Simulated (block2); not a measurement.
# InHF (SMILES [F][InH]): a chain of runs, part 3 of 4

block2 0.5.4. The steps go on from the part before.

**4. The singlet cation: the energy at DMRG/STO-6G (start occupation bias 0.1) (run 10)**

Contents of mol.xyz:

```xyz
3
FHIn
F      1.088400     0.989500     0.694300
In    -0.522500     0.355100    -0.244800
H     -0.576900    -1.409400    -0.462800
```

Contents of block2_dmrg.py:

```python
import numpy as np
from pyscf import gto, lo, scf
from pyblock2._pyscf.ao2mo import integrals as itg
from pyblock2.driver.core import DMRGDriver, SymmetryTypes

geom = "mol.xyz"
mol = gto.M(
    atom=geom,
    basis="sto-6g",
    charge=1,
    verbose=3,
    max_memory=2000,
)
print("nao                            = %d" % (mol.nao))
mf = scf.RHF(mol)
mf.conv_tol = 1e-10
mf.max_cycle = 200
mf.kernel()
if not mf.converged:
    mf = mf.newton().run(mf.mo_coeff, mf.mo_occ)
print("SCF energy                     = %.10f" % (mf.e_tot))
# split localisation
mo = mf.mo_coeff.copy()
for a, b in ((19, 29), (29, 33)):
    if b - a > 1:
        mo[:, a:b] = lo.Boys(mol, mo[:, a:b]).kernel()
mf.mo_coeff = mo
ncas, n_elec, spin, ecore, h1e, g2e, orb_sym = itg.get_rhf_integrals(mf, ncore=19, ncas=14, pg_symm=False, g2e_symm=1)
drv = DMRGDriver(scratch="./tmp", symm_type=SymmetryTypes.SU2, stack_mem=1500 << 20, n_threads=1)
# order the orbitals along the chain
idx = drv.orbital_reordering(h1e, g2e, method="fiedler")
print("orbital order:", idx.tolist())
h1e = h1e[np.ix_(idx, idx)]
g2e = g2e[np.ix_(idx, idx, idx, idx)]
orb_sym = np.array(orb_sym)[idx]
drv.initialize_system(n_sites=ncas, n_elec=n_elec, spin=spin, orb_sym=orb_sym)
mpo = drv.get_qc_mpo(h1e=h1e, g2e=g2e, ecore=ecore, iprint=0)
occs = np.array([1.9] * 10 + [0.1] * 4)[idx]
mps = drv.get_random_mps(tag="GS", bond_dim=10, nroots=1, occs=occs)
bond_dims = [10] * 3 + [20] * 4
noises = [0.0001] * 3 + [1e-05] * 4 + [0]
thrds = [1e-07] * 7
e = drv.dmrg(mpo, mps, n_sweeps=13, tol=1e-07, bond_dims=bond_dims, noises=noises, thrds=thrds, iprint=2)
ms, dws, es = drv.get_dmrg_results()
print("max discarded weight           = %.3e" % (dws[-1]))
print(f"E(final)                       = {e:.10f}")
dm1 = drv.get_1pdm(mps)
print("natural occupations            =", np.round(np.linalg.eigvalsh(dm1)[::-1], 5).tolist())
c_act = mf.mo_coeff[:, 19:33][:, idx]
dm_ao = c_act @ dm1 @ c_act.T + 2 * mf.mo_coeff[:, :19] @ mf.mo_coeff[:, :19].T
print("dipole moment (debye)          =", np.round(scf.hf.dip_moment(mol, dm_ao, verbose=0), 4).tolist())
print(f"max block entropy              = {max(drv.get_bipartite_entanglement(mps)):.4f}")
```

Launch:

```bash
$ python block2_dmrg.py
```

Output:

```text
nao                            = 33
converged SCF energy = -5811.96778426693
SCF energy                     = -5811.9677842669
orbital order: [4, 2, 5, 1, 3, 13, 6, 10, 11, 12, 8, 9, 7, 0]
Environment initialization | Nsites =    14 | Center =     0
 INIT-R <-- Site =   11 ..  Bmem =   200 B Rmem =    32 B T = 0.00
 INIT-R <-- Site =   10 ..  Bmem =   696 B Rmem =    56 B T = 0.00
 INIT-R <-- Site =    9 ..  Bmem =   904 B Rmem =   488 B T = 0.00
 INIT-R <-- Site =    8 ..  Bmem = 6.20 KB Rmem =   656 B T = 0.00
 INIT-R <-- Site =    7 ..  Bmem = 8.17 KB Rmem = 1.73 KB T = 0.00
 INIT-R <-- Site =    6 ..  Bmem = 21.0 KB Rmem = 3.98 KB T = 0.00
 INIT-R <-- Site =    5 ..  Bmem = 44.8 KB Rmem = 5.10 KB T = 0.01
 INIT-R <-- Site =    4 ..  Bmem = 35.4 KB Rmem = 6.34 KB T = 0.00
 INIT-R <-- Site =    3 ..  Bmem = 41.6 KB Rmem = 4.79 KB T = 0.00
 INIT-R <-- Site =    2 ..  Bmem = 31.7 KB Rmem = 5.08 KB T = 0.00
 INIT-R <-- Site =    1 ..  Bmem = 34.0 KB Rmem = 4.85 KB T = 0.00
 INIT-R <-- Site =    0 ..  Bmem = 30.2 KB Rmem = 2.68 KB T = 0.00
Time init sweep =        0.023 | MaxBmem = 44.8 KB | MaxRmem = 5.10 KB
 | Tread = 0.000 | Twrite = 0.001 | Tfpread = 0.000 | Tfpwrite = 0.000 | data = 35.8 KB | cpsd = 26.0 KB | Tasync = 0.000

Sweep =    0 | Direction =  forward | Bond dimension =   10 | Noise =  1.00e-04 | Dav threshold =  1.00e-07
 --> Site =    0-   1 .. Mmps =    1 Ndav =   7 E =  -5811.9678610243 Error = 0.00e+00 FLOPS = 8.28e+06 Tdav = 0.00 T = 0.00
 --> Site =    1-   2 .. Mmps =    2 Ndav =   2 E =  -5811.9678636051 Error = 0.00e+00 FLOPS = 1.51e+07 Tdav = 0.00 T = 0.00
 --> Site =    2-   3 .. Mmps =    3 Ndav =   1 E =  -5811.9678636051 Error = 0.00e+00 FLOPS = 1.52e+07 Tdav = 0.00 T = 0.00
 --> Site =    3-   4 .. Mmps =    4 Ndav =   1 E =  -5811.9678636051 Error = 0.00e+00 FLOPS = 1.83e+07 Tdav = 0.00 T = 0.00
 --> Site =    4-   5 .. Mmps =   10 Ndav =   4 E =  -5811.9679618434 Error = 1.13e-07 FLOPS = 2.51e+08 Tdav = 0.00 T = 0.01
 --> Site =    5-   6 .. Mmps =   10 Ndav =   6 E =  -5811.9874908443 Error = 1.84e-06 FLOPS = 4.47e+08 Tdav = 0.00 T = 0.01
 --> Site =    6-   7 .. Mmps =   10 Ndav =   7 E =  -5811.9897296959 Error = 3.20e-07 FLOPS = 5.05e+08 Tdav = 0.00 T = 0.02
 --> Site =    7-   8 .. Mmps =   10 Ndav =   6 E =  -5811.9912164435 Error = 2.29e-06 FLOPS = 3.93e+08 Tdav = 0.00 T = 0.03
 --> Site =    8-   9 .. Mmps =   10 Ndav =   5 E =  -5811.9923687786 Error = 6.06e-06 FLOPS = 1.93e+08 Tdav = 0.00 T = 0.01
 --> Site =    9-  10 .. Mmps =   10 Ndav =   8 E =  -5812.0137405329 Error = 5.71e-07 FLOPS = 2.23e+08 Tdav = 0.00 T = 0.01
 --> Site =   10-  11 .. Mmps =   10 Ndav =   5 E =  -5812.0143324148 Error = 4.09e-13 FLOPS = 1.31e+08 Tdav = 0.00 T = 0.01
 --> Site =   11-  12 .. Mmps =   10 Ndav =   8 E =  -5812.0178325773 Error = 1.02e-13 FLOPS = 1.25e+08 Tdav = 0.00 T = 0.00
 --> Site =   12-  13 .. Mmps =   10 Ndav =   7 E =  -5812.0203987280 Error = 2.24e-14 FLOPS = 5.75e+07 Tdav = 0.00 T = 0.00
Time elapsed =      0.115 | E =   -5812.0203987280 | DW = 6.06235e-06
Time sweep =        0.115 | 2.13 MFLOP/SWP
 | Dmem = 30.3 KB (4%) | Imem = 16.3 KB (96%) | Hmem = 352 KB | Wmem = 640 B | Pmem = 3.79 KB
 | Tread = 0.001 | Twrite = 0.002 | Tfpread = 0.000 | Tfpwrite = 0.000 | Tmporead = 0.000
 | data = 148 KB | cpsd = 107 KB | Tasync = 0.000
 | Trot = 0.002 | Tctr = 0.000 | Tint = 0.000 | Tmid = 0.000 | Tdctr = 0.002 | Tdiag = 0.002 | Tinfo = 0.008
 | Teff = 0.067 | Tprt = 0.004 | Teig = 0.007 | Tblk = 0.100 | Tmve = 0.014 | Tdm = 0.000 | Tsplt = 0.001 | Tsvd = 0.000 | Torth = 0.000

[... 4 lines left out ...]
 <-- Site =    9-  10 .. Mmps =   10 Ndav =   9 E =  -5812.0289499575 Error = 4.37e-05 FLOPS = 7.32e+08 Tdav = 0.00 T = 0.01
[... 3 lines left out ...]
 <-- Site =    5-   6 .. Mmps =   10 Ndav =   4 E =  -5812.0393492023 Error = 8.57e-05 FLOPS = 9.59e+08 Tdav = 0.00 T = 0.02
[... 3 lines left out ...]
 <-- Site =    1-   2 .. Mmps =   10 Ndav =   3 E =  -5812.0393834436 Error = 4.40e-16 FLOPS = 9.41e+07 Tdav = 0.00 T = 0.01
[... 12 lines left out ...]
 --> Site =    2-   3 .. Mmps =   10 Ndav =   2 E =  -5812.0393964727 Error = 1.47e-08 FLOPS = 2.94e+08 Tdav = 0.00 T = 0.01
[... 3 lines left out ...]
 --> Site =    6-   7 .. Mmps =   10 Ndav =   4 E =  -5812.0394642031 Error = 8.76e-05 FLOPS = 6.46e+08 Tdav = 0.00 T = 0.04
[... 3 lines left out ...]
 --> Site =   10-  11 .. Mmps =   10 Ndav =   8 E =  -5812.0448119353 Error = 7.63e-06 FLOPS = 3.93e+08 Tdav = 0.00 T = 0.01
[... 12 lines left out ...]
 <-- Site =   11-  12 .. Mmps =    9 Ndav =   2 E =  -5812.0452179430 Error = 0.00e+00 FLOPS = 1.50e+08 Tdav = 0.00 T = 0.01
[... 3 lines left out ...]
 <-- Site =    7-   8 .. Mmps =   20 Ndav =   5 E =  -5812.0541590895 Error = 1.37e-05 FLOPS = 1.23e+09 Tdav = 0.00 T = 0.04
[... 3 lines left out ...]
 <-- Site =    3-   4 .. Mmps =   20 Ndav =   3 E =  -5812.0544694172 Error = 2.76e-09 FLOPS = 1.12e+09 Tdav = 0.00 T = 0.01
[... 12 lines left out ...]
 --> Site =    0-   1 .. Mmps =    3 Ndav =   1 E =  -5812.0544805562 Error = 0.00e+00 FLOPS = 7.32e+07 Tdav = 0.00 T = 0.00
[... 3 lines left out ...]
 --> Site =    4-   5 .. Mmps =   20 Ndav =   2 E =  -5812.0544815338 Error = 1.34e-07 FLOPS = 1.77e+09 Tdav = 0.00 T = 0.02
[... 3 lines left out ...]
 --> Site =    8-   9 .. Mmps =   20 Ndav =   7 E =  -5812.0556091536 Error = 4.18e-04 FLOPS = 1.99e+09 Tdav = 0.01 T = 0.03
[... 3 lines left out ...]
 --> Site =   12-  13 .. Mmps =   18 Ndav =   1 E =  -5812.0569198518 Error = 7.06e-21 FLOPS = 8.39e+07 Tdav = 0.00 T = 0.00
[... 12 lines left out ...]
 <-- Site =    9-  10 .. Mmps =   20 Ndav =   6 E =  -5812.0571244925 Error = 8.53e-05 FLOPS = 2.05e+09 Tdav = 0.00 T = 0.02
[... 3 lines left out ...]
 <-- Site =    5-   6 .. Mmps =   20 Ndav =   4 E =  -5812.0578777054 Error = 2.53e-05 FLOPS = 2.20e+09 Tdav = 0.00 T = 0.03
[... 3 lines left out ...]
 <-- Site =    1-   2 .. Mmps =   20 Ndav =   1 E =  -5812.0578634116 Error = 5.38e-12 FLOPS = 3.21e+08 Tdav = 0.00 T = 0.01
[... 12 lines left out ...]
 --> Site =    2-   3 .. Mmps =   19 Ndav =   1 E =  -5812.0578634116 Error = 0.00e+00 FLOPS = 6.04e+08 Tdav = 0.00 T = 0.01
[... 3 lines left out ...]
 --> Site =    6-   7 .. Mmps =   20 Ndav =   3 E =  -5812.0578903829 Error = 2.03e-05 FLOPS = 2.00e+09 Tdav = 0.00 T = 0.07
[... 3 lines left out ...]
 --> Site =   10-  11 .. Mmps =   20 Ndav =   4 E =  -5812.0579401059 Error = 8.49e-07 FLOPS = 1.17e+09 Tdav = 0.00 T = 0.01
[... 12 lines left out ...]
 <-- Site =   11-  12 .. Mmps =    9 Ndav =   2 E =  -5812.0579401288 Error = 0.00e+00 FLOPS = 5.57e+08 Tdav = 0.00 T = 0.01
[... 3 lines left out ...]
 <-- Site =    7-   8 .. Mmps =   20 Ndav =   7 E =  -5812.0580101892 Error = 6.09e-05 FLOPS = 2.05e+09 Tdav = 0.01 T = 0.07
[... 3 lines left out ...]
 <-- Site =    3-   4 .. Mmps =   20 Ndav =   2 E =  -5812.0579402063 Error = 5.32e-11 FLOPS = 1.41e+09 Tdav = 0.00 T = 0.01
[... 12 lines left out ...]
 --> Site =    0-   1 .. Mmps =    3 Ndav =   1 E =  -5812.0579402062 Error = 0.00e+00 FLOPS = 1.81e+07 Tdav = 0.00 T = 0.00
[... 3 lines left out ...]
 --> Site =    4-   5 .. Mmps =   20 Ndav =   2 E =  -5812.0579405965 Error = 1.59e-07 FLOPS = 1.91e+09 Tdav = 0.00 T = 0.02
[... 2 lines left out ...]
 --> Site =    7-   8 .. Mmps =   20 Ndav =   5 E =  -5812.0580106421 Error = 6.10e-05 FLOPS = 2.05e+09 Tdav = 0.01 T = 0.07
 --> Site =    8-   9 .. Mmps =   20 Ndav =   9 E =  -5812.0588092727 Error = 6.23e-04 FLOPS = 2.10e+09 Tdav = 0.01 T = 0.03
 --> Site =    9-  10 .. Mmps =   20 Ndav =   9 E =  -5812.0581583307 Error = 8.56e-05 FLOPS = 2.13e+09 Tdav = 0.01 T = 0.02
 --> Site =   10-  11 .. Mmps =   20 Ndav =   6 E =  -5812.0579433700 Error = 7.51e-17 FLOPS = 1.19e+09 Tdav = 0.00 T = 0.01
 --> Site =   11-  12 .. Mmps =   20 Ndav =   1 E =  -5812.0579433700 Error = 9.46e-20 FLOPS = 4.35e+08 Tdav = 0.00 T = 0.01
 --> Site =   12-  13 .. Mmps =    8 Ndav =   1 E =  -5812.0579433700 Error = 1.30e-20 FLOPS = 8.41e+07 Tdav = 0.00 T = 0.00
[... 8 lines left out ...]
Sweep =    9 | Direction = backward | Bond dimension =   20 | Noise =  0.00e+00 | Dav threshold =  1.00e-08
 <-- Site =   12-  13 .. Mmps =    3 Ndav =   1 E =  -5812.0579433700 Error = 0.00e+00 FLOPS = 8.96e+07 Tdav = 0.00 T = 0.00
 <-- Site =   11-  12 .. Mmps =    9 Ndav =   1 E =  -5812.0579433700 Error = 0.00e+00 FLOPS = 4.13e+08 Tdav = 0.00 T = 0.01
 <-- Site =   10-  11 .. Mmps =   20 Ndav =   1 E =  -5812.0579433700 Error = 1.38e-20 FLOPS = 8.53e+08 Tdav = 0.00 T = 0.01
 <-- Site =    9-  10 .. Mmps =   20 Ndav =   8 E =  -5812.0581590715 Error = 8.56e-05 FLOPS = 2.11e+09 Tdav = 0.00 T = 0.02
 <-- Site =    8-   9 .. Mmps =   20 Ndav =   9 E =  -5812.0588094959 Error = 6.23e-04 FLOPS = 2.11e+09 Tdav = 0.01 T = 0.03
 <-- Site =    7-   8 .. Mmps =   20 Ndav =   7 E =  -5812.0580107917 Error = 6.09e-05 FLOPS = 2.05e+09 Tdav = 0.01 T = 0.07
 <-- Site =    6-   7 .. Mmps =   20 Ndav =   4 E =  -5812.0579670166 Error = 1.91e-05 FLOPS = 1.98e+09 Tdav = 0.01 T = 0.07
 <-- Site =    5-   6 .. Mmps =   20 Ndav =   4 E =  -5812.0579750488 Error = 2.46e-05 FLOPS = 2.18e+09 Tdav = 0.00 T = 0.03
 <-- Site =    4-   5 .. Mmps =   20 Ndav =   3 E =  -5812.0579408527 Error = 1.68e-07 FLOPS = 1.97e+09 Tdav = 0.00 T = 0.02
 <-- Site =    3-   4 .. Mmps =   20 Ndav =   1 E =  -5812.0579404533 Error = 6.45e-20 FLOPS = 1.13e+09 Tdav = 0.00 T = 0.01
 <-- Site =    2-   3 .. Mmps =   17 Ndav =   1 E =  -5812.0579404533 Error = 9.00e-21 FLOPS = 5.80e+08 Tdav = 0.00 T = 0.01
 <-- Site =    1-   2 .. Mmps =    8 Ndav =   1 E =  -5812.0579404533 Error = 9.69e-21 FLOPS = 2.97e+08 Tdav = 0.00 T = 0.01
 <-- Site =    0-   1 .. Mmps =    4 Ndav =   1 E =  -5812.0579404533 Error = 1.94e-21 FLOPS = 1.78e+07 Tdav = 0.00 T = 0.00
Time elapsed =      2.464 | E =   -5812.0588094959 | DE = -2.23e-07 | DW = 6.22838e-04
Time sweep =        0.288 | 69.2 MFLOP/SWP
 | Dmem = 124 KB (9%) | Imem = 42.4 KB (97%) | Hmem = 2.26 MB | Wmem = 5.67 KB | Pmem = 0 B
 | Tread = 0.001 | Twrite = 0.003 | Tfpread = 0.001 | Tfpwrite = 0.001 | Tmporead = 0.000
 | data = 591 KB | cpsd = 480 KB | Tasync = 0.000
 | Trot = 0.005 | Tctr = 0.000 | Tint = 0.000 | Tmid = 0.000 | Tdctr = 0.001 | Tdiag = 0.004 | Tinfo = 0.006
 | Teff = 0.211 | Tprt = 0.000 | Teig = 0.036 | Tblk = 0.272 | Tmve = 0.015 | Tdm = 0.000 | Tsplt = 0.001 | Tsvd = 0.000 | Torth = 0.000

Sweep =   10 | Direction =  forward | Bond dimension =   20 | Noise =  0.00e+00 | Dav threshold =  1.00e-08
 --> Site =    0-   1 .. Mmps =    3 Ndav =   1 E =  -5812.0579404533 Error = 0.00e+00 FLOPS = 1.86e+07 Tdav = 0.00 T = 0.00
 --> Site =    1-   2 .. Mmps =    7 Ndav =   1 E =  -5812.0579404533 Error = 0.00e+00 FLOPS = 2.85e+08 Tdav = 0.00 T = 0.01
 --> Site =    2-   3 .. Mmps =   16 Ndav =   1 E =  -5812.0579404533 Error = 4.41e-26 FLOPS = 7.35e+08 Tdav = 0.00 T = 0.01
 --> Site =    3-   4 .. Mmps =   20 Ndav =   1 E =  -5812.0579404533 Error = 1.61e-22 FLOPS = 1.11e+09 Tdav = 0.00 T = 0.01
 --> Site =    4-   5 .. Mmps =   20 Ndav =   2 E =  -5812.0579408498 Error = 1.60e-07 FLOPS = 1.94e+09 Tdav = 0.00 T = 0.02
 --> Site =    5-   6 .. Mmps =   20 Ndav =   4 E =  -5812.0579750573 Error = 2.46e-05 FLOPS = 2.21e+09 Tdav = 0.00 T = 0.03
 --> Site =    6-   7 .. Mmps =   20 Ndav =   4 E =  -5812.0579671708 Error = 1.91e-05 FLOPS = 2.15e+09 Tdav = 0.01 T = 0.07
 --> Site =    7-   8 .. Mmps =   20 Ndav =   5 E =  -5812.0580108218 Error = 6.09e-05 FLOPS = 2.09e+09 Tdav = 0.01 T = 0.07
 --> Site =    8-   9 .. Mmps =   20 Ndav =   9 E =  -5812.0588096278 Error = 6.23e-04 FLOPS = 2.14e+09 Tdav = 0.01 T = 0.03
 --> Site =    9-  10 .. Mmps =   20 Ndav =   9 E =  -5812.0581590867 Error = 8.58e-05 FLOPS = 2.15e+09 Tdav = 0.01 T = 0.02
 --> Site =   10-  11 .. Mmps =   20 Ndav =   6 E =  -5812.0579434503 Error = 4.87e-16 FLOPS = 1.20e+09 Tdav = 0.00 T = 0.01
 --> Site =   11-  12 .. Mmps =   20 Ndav =   1 E =  -5812.0579434503 Error = 8.66e-20 FLOPS = 4.30e+08 Tdav = 0.00 T = 0.01
 --> Site =   12-  13 .. Mmps =    9 Ndav =   1 E =  -5812.0579434503 Error = 1.51e-20 FLOPS = 9.49e+07 Tdav = 0.00 T = 0.00
Time elapsed =      2.761 | E =   -5812.0588096278 | DE = -1.32e-07 | DW = 6.22821e-04
Time sweep =        0.297 | 64.8 MFLOP/SWP
 | Dmem = 124 KB (9%) | Imem = 42.4 KB (97%) | Hmem = 2.26 MB | Wmem = 5.67 KB | Pmem = 0 B
 | Tread = 0.002 | Twrite = 0.002 | Tfpread = 0.001 | Tfpwrite = 0.001 | Tmporead = 0.000
 | data = 609 KB | cpsd = 504 KB | Tasync = 0.000
 | Trot = 0.005 | Tctr = 0.000 | Tint = 0.001 | Tmid = 0.000 | Tdctr = 0.002 | Tdiag = 0.004 | Tinfo = 0.014
 | Teff = 0.212 | Tprt = 0.000 | Teig = 0.033 | Tblk = 0.273 | Tmve = 0.023 | Tdm = 0.000 | Tsplt = 0.001 | Tsvd = 0.000 | Torth = 0.000

Sweep =   11 | Direction = backward | Bond dimension =   20 | Noise =  0.00e+00 | Dav threshold =  1.00e-08
 <-- Site =   12-  13 .. Mmps =    3 Ndav =   1 E =  -5812.0579434503 Error = 0.00e+00 FLOPS = 9.07e+07 Tdav = 0.00 T = 0.00
 <-- Site =   11-  12 .. Mmps =    9 Ndav =   1 E =  -5812.0579434503 Error = 0.00e+00 FLOPS = 4.32e+08 Tdav = 0.00 T = 0.01
 <-- Site =   10-  11 .. Mmps =   20 Ndav =   1 E =  -5812.0579434503 Error = 1.76e-20 FLOPS = 8.34e+08 Tdav = 0.00 T = 0.01
 <-- Site =    9-  10 .. Mmps =   20 Ndav =   8 E =  -5812.0581592193 Error = 8.56e-05 FLOPS = 2.15e+09 Tdav = 0.00 T = 0.02
 <-- Site =    8-   9 .. Mmps =   20 Ndav =   9 E =  -5812.0588096411 Error = 6.23e-04 FLOPS = 2.21e+09 Tdav = 0.01 T = 0.03
 <-- Site =    7-   8 .. Mmps =   20 Ndav =   7 E =  -5812.0580108172 Error = 6.09e-05 FLOPS = 2.10e+09 Tdav = 0.01 T = 0.07
 <-- Site =    6-   7 .. Mmps =   20 Ndav =   4 E =  -5812.0579671599 Error = 1.92e-05 FLOPS = 1.97e+09 Tdav = 0.01 T = 0.07
 <-- Site =    5-   6 .. Mmps =   20 Ndav =   4 E =  -5812.0579750894 Error = 2.46e-05 FLOPS = 2.17e+09 Tdav = 0.00 T = 0.03
 <-- Site =    4-   5 .. Mmps =   20 Ndav =   3 E =  -5812.0579409066 Error = 1.69e-07 FLOPS = 1.99e+09 Tdav = 0.00 T = 0.02
 <-- Site =    3-   4 .. Mmps =   20 Ndav =   1 E =  -5812.0579405043 Error = 3.73e-20 FLOPS = 1.15e+09 Tdav = 0.00 T = 0.01
 <-- Site =    2-   3 .. Mmps =   18 Ndav =   1 E =  -5812.0579405043 Error = 4.35e-21 FLOPS = 7.14e+08 Tdav = 0.00 T = 0.01
 <-- Site =    1-   2 .. Mmps =    9 Ndav =   1 E =  -5812.0579405043 Error = 4.44e-21 FLOPS = 3.08e+08 Tdav = 0.00 T = 0.01
 <-- Site =    0-   1 .. Mmps =    4 Ndav =   1 E =  -5812.0579405043 Error = 5.31e-22 FLOPS = 2.35e+07 Tdav = 0.00 T = 0.00
Time elapsed =      3.046 | E =   -5812.0588096411 | DE = -1.32e-08 | DW = 6.22825e-04
Time sweep =        0.286 | 69.2 MFLOP/SWP
 | Dmem = 124 KB (9%) | Imem = 42.4 KB (97%) | Hmem = 2.26 MB | Wmem = 5.67 KB | Pmem = 0 B
 | Tread = 0.001 | Twrite = 0.002 | Tfpread = 0.001 | Tfpwrite = 0.001 | Tmporead = 0.000
 | data = 594 KB | cpsd = 483 KB | Tasync = 0.000
 | Trot = 0.005 | Tctr = 0.000 | Tint = 0.000 | Tmid = 0.000 | Tdctr = 0.001 | Tdiag = 0.004 | Tinfo = 0.006
 | Teff = 0.210 | Tprt = 0.000 | Teig = 0.035 | Tblk = 0.270 | Tmve = 0.015 | Tdm = 0.000 | Tsplt = 0.001 | Tsvd = 0.000 | Torth = 0.000

max discarded weight           = 6.228e-04
E(final)                       = -5812.0588096411
natural occupations            = [1.99991, 1.99989, 1.99987, 1.99966, 1.99957, 1.99894, 1.97529, 1.96909, 1.93408, 1.88592, 0.13033, 0.04201, 0.03585, 0.02959]
dipole moment (debye)          = [-3.3114, 3.1539, -1.4587]
max block entropy              = 0.6407
```

Run time: 5.7 s. Hardware: 1 thread of Arm Neoverse V2, shared host; peak memory 0.26 GiB.

Runs 11 to 13 aren't shown in full; the table further down has their settings and results.

[end of part 3 of 4]
